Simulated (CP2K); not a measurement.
# C2H7NSSi (SMILES C1N[SiH2]CS1) at GFN1-xTB

Aim: the vertical ionisation energy of C2H7NSSi at GFN1-xTB, from 2 runs. 

The results are computed with CP2K 2026.2.

2 further runs of the same task are left out: 1 that didn't finish, 1 set aside as unsound or not needed.

**1. The system as given**

The species is C2H7NSSi (12 atoms), meant as a singlet with charge 0. As SMILES, `C1N[SiH2]CS1`. The shape comes from a force field and isn't a relaxed structure. This is one conformer, not always the lowest.

Bond lengths: C1–N2 1.421 Å, N2–Si3 1.710 Å, Si3–C4 1.837 Å, C1–S5 1.825 Å, C4–S5 1.890 Å, C1–H6 1.168 Å, C1–H7 1.112 Å, N2–H8 0.974 Å, Si3–H9 1.494 Å, Si3–H10 1.521 Å, C4–H11 1.010 Å, C4–H12 1.108 Å. Some angles: C1–N2–Si3 111.0°, N2–C1–S5 111.5°, N2–Si3–C4 103.7°, Si3–C4–S5 102.6°, C1–S5–C4 94.1°, C1–N2–H8 108.9°, Si3–N2–H8 105.6°, N2–C1–H6 109.8°, N2–C1–H7 113.2°, S5–C1–H6 108.1°.

**2. Energy and forces at GFN1-xTB**

The input, molecule.inp:

```
&FORCE_EVAL
    METHOD QUICKSTEP
    &DFT
        CHARGE 0
        MULTIPLICITY 1
        &QS
            METHOD XTB
            EPS_DEFAULT 1.0E-10
            &XTB
                GFN_TYPE 1
                CHECK_ATOMIC_CHARGES F
            &END XTB
        &END QS
        &POISSON
            PERIODIC NONE
            POISSON_SOLVER ANALYTIC
        &END POISSON
        ! SCF settings
        &SCF
            SCF_GUESS ATOMIC
            EPS_SCF 1.0E-06
            MAX_SCF 150
            &DIAGONALIZATION
                ALGORITHM STANDARD
            &END DIAGONALIZATION
            &MIXING
                METHOD DIRECT_P_MIXING
                ALPHA 0.4
            &END MIXING
        &END SCF
        &PRINT
            &MOMENTS
                PERIODIC F
                REFERENCE COM
                MAX_MOMENT 1
            &END MOMENTS
            &MO ON
                ENERGIES T
                OCCUPATION_NUMBERS T
                NDIGITS 6
                &EACH
                    QS_SCF 0
                &END EACH
                ADD_LAST NUMERIC
            &END MO
            &HIRSHFELD OFF
            &END HIRSHFELD
        &END PRINT
    &END DFT
    ! structure
    &SUBSYS
        ! box in angstrom
        &CELL
            ABC [angstrom] 13.7 14.1 13.4
            PERIODIC NONE
        &END CELL
        &COORD
            UNIT bohr
            C     -1.2358809     2.4740294    -0.5383830
            N     -0.6113264     1.4592465     1.8679943
            Si     1.1948738    -1.2045114     1.5690396
            C      0.8796675    -2.0375027    -1.7861691
            S     -1.8717737    -0.0170075    -2.8361010
            H     -3.0409473     3.7323981    -0.3734099
            H      0.2220428     3.7915465    -1.2850138
            H     -2.1578783     0.9165172     2.7045760
            H      0.2330032    -3.0564430     3.4704820
            H      3.9124890    -0.5000215     2.1837675
            H      2.3776534    -1.6419830    -2.9016745
            H      0.2433967    -4.0205813    -2.0110465
        &END COORD
        &TOPOLOGY
            &CENTER_COORDINATES
            &END CENTER_COORDINATES
        &END TOPOLOGY
    &END SUBSYS
    &PRINT
        &FORCES ON
        &END FORCES
    &END PRINT
&END FORCE_EVAL

&GLOBAL
    PROJECT molecule
    RUN_TYPE ENERGY_FORCE
    PRINT_LEVEL MEDIUM
&END GLOBAL
```

On the command line:

```sh
OMP_NUM_THREADS=1 cp2k.psmp molecule.inp > molecule.out
```

The program printed:

```text
CP2K| version string:                                       CP2K version 2026.2
 CP2K| Input file name                                              molecule.inp

 GLOBAL| Basis set file name                                           BASIS_SET
 GLOBAL| Potential file name                                           POTENTIAL
 GLOBAL| Coordinate file name                                      __STD_INPUT__
 GLOBAL| Method name                                                        CP2K
 GLOBAL| Project name                                                   molecule
 GLOBAL| Run type                                                   ENERGY_FORCE
 GLOBAL| FFT library                                                       FFTW3
 GLOBAL| Diagonalization library                                       ScaLAPACK
 GLOBAL| Global print level                                               MEDIUM
 GLOBAL| Total number of message passing processes                             1
 GLOBAL| Number of threads for this process                                    1
 GLOBAL| CPU model name                                 Intel(R) Xeon(R) 6975P-C

 CELL| Volume [angstrom^3]:                                          2588.478000
 CELL| Vector a [angstrom]:      13.700     0.000     0.000   |a| =    13.700000
 CELL| Vector b [angstrom]:       0.000    14.100     0.000   |b| =    14.100000
 CELL| Vector c [angstrom]:       0.000     0.000    13.400   |c| =    13.400000
 CELL| Angle (b,c), alpha [degree]:                                    90.000000
 CELL| Angle (a,c), beta  [degree]:                                    90.000000
 CELL| Angle (a,b), gamma [degree]:                                    90.000000
 CELL| Numerically orthorhombic:                                             YES
 CELL| Periodicity                                                          NONE

 GENERATE|  Preliminary Number of Bonds generated:                             0
 GENERATE|  Achieved consistency in connectivity generation.

 xTB| Parameter file                                             xTB1_parameters
 xTB| Basis expansion STO-NG                                                   6
 xTB| Basis expansion STO-NG for Hydrogen                                      4
 xTB| Repulsive pair potential accuracy                               0.1000E-09
 xTB| Repulsive enhancement factor                                      0.000000
 xTB| Halogen interaction potential                                            T
 xTB| Halogen interaction potential cutoff radius                         20.000
 xTB| Nonbonded interactions                                                   F
 xTB| vdW potential type:                                              DFTD3(BJ)
 xTB| D3 Dispersion: Parameter                                         dftd3.dat
 xTB| Huckel constants ks kp kd                        1.850     2.250     2.000
 xTB| Huckel constants ksp k2sh                                  2.080     2.850
 xTB| Mataga-Nishimoto exponent                                            2.000
 xTB| Repulsion potential exponent                                         1.500
 xTB| Coordination number scaling kcn(s) kcn(p) kc     0.006    -0.003    -0.005
 xTB| Electronegativity scaling                                           -0.007
 xTB| Halogen potential scaling kxr kx2                          1.300     0.440
 xTB| SCC mixer:                                                       AUTO
 xTB| tblite accuracy:                                                 1.000E+00
 xTB| tblite SCC mixer damping:                                            0.400
 xTB| tblite SCC mixer iterations:                                           250
 xTB| tblite SCC mixer memory:                                               250
 xTB| tblite SCC mixer solver:                                         GVD
 xTB| tblite SCC mixer omega0:                                         1.000E-02
 xTB| tblite SCC mixer min weight:                                     1.000E+00
 xTB| tblite SCC mixer max weight:                                     1.000E+05
 xTB| tblite SCC mixer weight factor:                                  1.000E-02

 vdW POTENTIAL|                                                   Pair Potential
 vdW POTENTIAL|          DFT-D3 (Version 3.1)
 vdW POTENTIAL|          Potential Form: S. Grimme et al, JCP 132: 154104 (2010)
 vdW POTENTIAL|          BJ Damping: S. Grimme et al, JCC 32: 1456 (2011)
 vdW POTENTIAL|          Cutoff Radius [Bohr]:                             15.00
 vdW POTENTIAL|          s6 Scaling Factor:                               1.0000
 vdW POTENTIAL|          a1 Damping Factor:                               0.6300
 vdW POTENTIAL|          s8 Scaling Factor:                               2.4000
 vdW POTENTIAL|          a2 Damping Factor:                               5.0000
 vdW POTENTIAL|          Cutoff for CN calculation:                   0.1000E-05

 ATOMIC KIND INFORMATION

  1. Atomic kind: C                                     Number of atoms:       2

     Orbital Basis Set                                             Carbon_STO-6G

       Number of orbital shell sets:                                           2
       Number of orbital shells:                                               2
       Number of primitive Cartesian functions:                               12
       Number of Cartesian basis functions:                                    4
       Number of spherical basis functions:                                    4
       Norm type:                                                              2

[... 115 lines left out ...]
 POISSON| Solver                                                        ANALYTIC
 POISSON| Periodicity                                                       NONE

 Extrapolation method: initial_guess

 Number of electrons:                                                         30
 Number of occupied orbitals:                                                 15
 Number of molecular orbitals:                                                15

 Number of orbital functions:                                                 44
 Number of independent orbital functions:                                     44

 SCF WAVEFUNCTION OPTIMIZATION

  Step     Update method      Time    Convergence         Total energy    Change
  ------------------------------------------------------------------------------
     1 P_Mix/Diag. 0.40E+00    0.0     0.45618371       -16.6768077600 -1.67E+01
     2 P_Mix/Diag. 0.40E+00    0.0     0.19007474       -16.6774225570 -6.15E-04
     3 P_Mix/Diag. 0.40E+00    0.0     0.03769974       -16.7043856308 -2.70E-02
     4 DIIS/Diag.  0.13E-01    0.0     0.01188856       -16.7209241448 -1.65E-02
     5 DIIS/Diag.  0.44E-02    0.0     0.00622333       -16.7458023372 -2.49E-02
     6 DIIS/Diag.  0.41E-02    0.0     0.00525143       -16.7458027684 -4.31E-07
     7 DIIS/Diag.  0.20E-02    0.0     0.00174972       -16.7458240457 -2.13E-05
     8 DIIS/Diag.  0.19E-03    0.0     0.00018181       -16.7458289175 -4.87E-06
     9 DIIS/Diag.  0.63E-04    0.0     0.00006679       -16.7458289586 -4.11E-08
    10 DIIS/Diag.  0.35E-04    0.0     0.00002866       -16.7458289632 -4.56E-09
    11 DIIS/Diag.  0.11E-04    0.0     0.00000855       -16.7458289643 -1.15E-09
    12 DIIS/Diag.  0.40E-05    0.0     0.00000559       -16.7458289645 -1.48E-10
    13 DIIS/Diag.  0.38E-05    0.0     0.00000274       -16.7458289645  4.46E-12
    14 DIIS/Diag.  0.13E-05    0.0     0.00000109       -16.7458289645 -1.73E-11
    15 DIIS/Diag.  0.34E-06    0.0     0.00000028       -16.7458289645 -1.73E-12

  *** SCF run converged in    15 steps ***

  Core Hamiltonian energy:                                    -16.92758100512298
  Repulsive potential energy:                                   0.16443026630469
  Electronic energy:                                            0.02100372100555
  DFTB3 3rd order energy:                                       0.00138187149864
  Dispersion energy:                                           -0.00506381819759
  Correction for halogen bonding:                               0.00000000000000

  Total energy:                                               -16.74582896451169

 MULLIKEN POPULATION ANALYSIS

  # Atom   Element   Kind        Atomic population                    Net charge
       1     C          1                 3.837035                      0.162965
       4     C          1                 4.090683                     -0.090683
       2     N          2                 5.443110                     -0.443110
[... 8 lines of this table left out ...]
      12     H          5                 0.954448                      0.045552
 # Total charge                          30.000000                     -0.000000

 TB_DIPOLE| Dipole type                                             non-periodic
 TB_DIPOLE| Ref. Point [Bohr]      12.15253487      13.34702863      11.93179656
 TB_DIPOLE| Moment [a.u.]          -0.06894193      -0.12878562       0.04078518
 TB_DIPOLE| Moment [Debye]         -0.17523289      -0.32734035       0.10366558
 TB_DIPOLE| Derivative [a.u.]       0.00000000       0.00000000       0.00000000

 MO| EIGENVALUES AND OCCUPATION NUMBERS
 MO|
 MO|  Index      Eigenvalue [a.u.]        Eigenvalue [eV]             Occupation
 MO|      1              -0.854779             -23.259717               2.000000
 MO|      2              -0.750023             -20.409160               2.000000
 MO|      3              -0.635144             -17.283137               2.000000
[... 11 lines of this table left out ...]
 MO|     15              -0.386527             -10.517942               2.000000
 MO| Sum:                                                              30.000000
 MO| E(Fermi):           -0.386527 a.u.        -10.517942 eV

 ENERGY| Total FORCE_EVAL ( QS ) energy [hartree]            -16.745828964511816

 FORCES| Atomic forces [hartree/bohr]
 FORCES|   Atom     x               y               z               |f|
 FORCES|      1 -3.33537897E-02  5.16101219E-02 -1.80816542E-02   6.40548686E-02
 FORCES|      2  2.41448358E-02  4.68104979E-03 -4.45417025E-03   2.49944985E-02
 FORCES|      3  3.59142604E-02 -1.05859039E-02  4.02608166E-02   5.49802583E-02
[... 9 lines of this table left out ...]
 FORCES| Sum    -1.26634814E-16 -1.04083409E-16 -4.59701721E-17
 FORCES| Total atomic force                                       1.70243909E-16

 MEMORY| Estimated peak process memory [MiB]                                 201

 -------------------------------------------------------------------------------
 ----                             MULTIGRID INFO                            ----
 -------------------------------------------------------------------------------
 total grid count     :          5852              cutoff [a.u.]            1.00

 -------------------------------------------------------------------------------
 -                                                                             -
 -                                T I M I N G                                  -
 -                                                                             -
 -------------------------------------------------------------------------------
 SUBROUTINE                       CALLS  ASD         SELF TIME        TOTAL TIME
                                MAXIMUM       AVERAGE  MAXIMUM  AVERAGE  MAXIMUM
 CP2K                                 1  1.0    0.005    0.005    0.082    0.082
 qs_init_subsys                       1  2.0    0.001    0.001    0.052    0.052
 qs_dispersion_pairpot_init           1  3.0    0.046    0.046    0.046    0.046
 qs_forces                            1  2.0    0.000    0.000    0.024    0.024
 qs_energies                          1  3.0    0.000    0.000    0.022    0.022
 scf_env_do_scf                       1  4.0    0.000    0.000    0.019    0.019
 scf_env_do_scf_inner_loop           15  5.0    0.001    0.001    0.019    0.019
 qs_scf_new_mos                      15  6.0    0.000    0.000    0.015    0.015
 cp_dbcsr_plus_fm_fm_t               17  7.9    0.000    0.000    0.006    0.006
 calculate_dm_sparse                 16  7.0    0.000    0.000    0.006    0.006
 dbcsr_multiply_generic              17  8.9    0.000    0.000    0.005    0.005
 eigensolver                         16  7.0    0.000    0.000    0.005    0.005
 copy_dbcsr_to_fm                    31  7.4    0.000    0.000    0.004    0.004
 cp_fm_syevd                         16  8.0    0.000    0.000    0.004    0.004
 qs_diis_b_step                      14  7.0    0.000    0.000    0.003    0.003
 -------------------------------------------------------------------------------

 -------------------------------------------------------------------------------
```

It took 0.98 s on 1 thread of Intel Xeon 6975P-C (Granite Rapids), shared host; peak memory 0.19 GiB.

(Continued in part 2 of 2.)
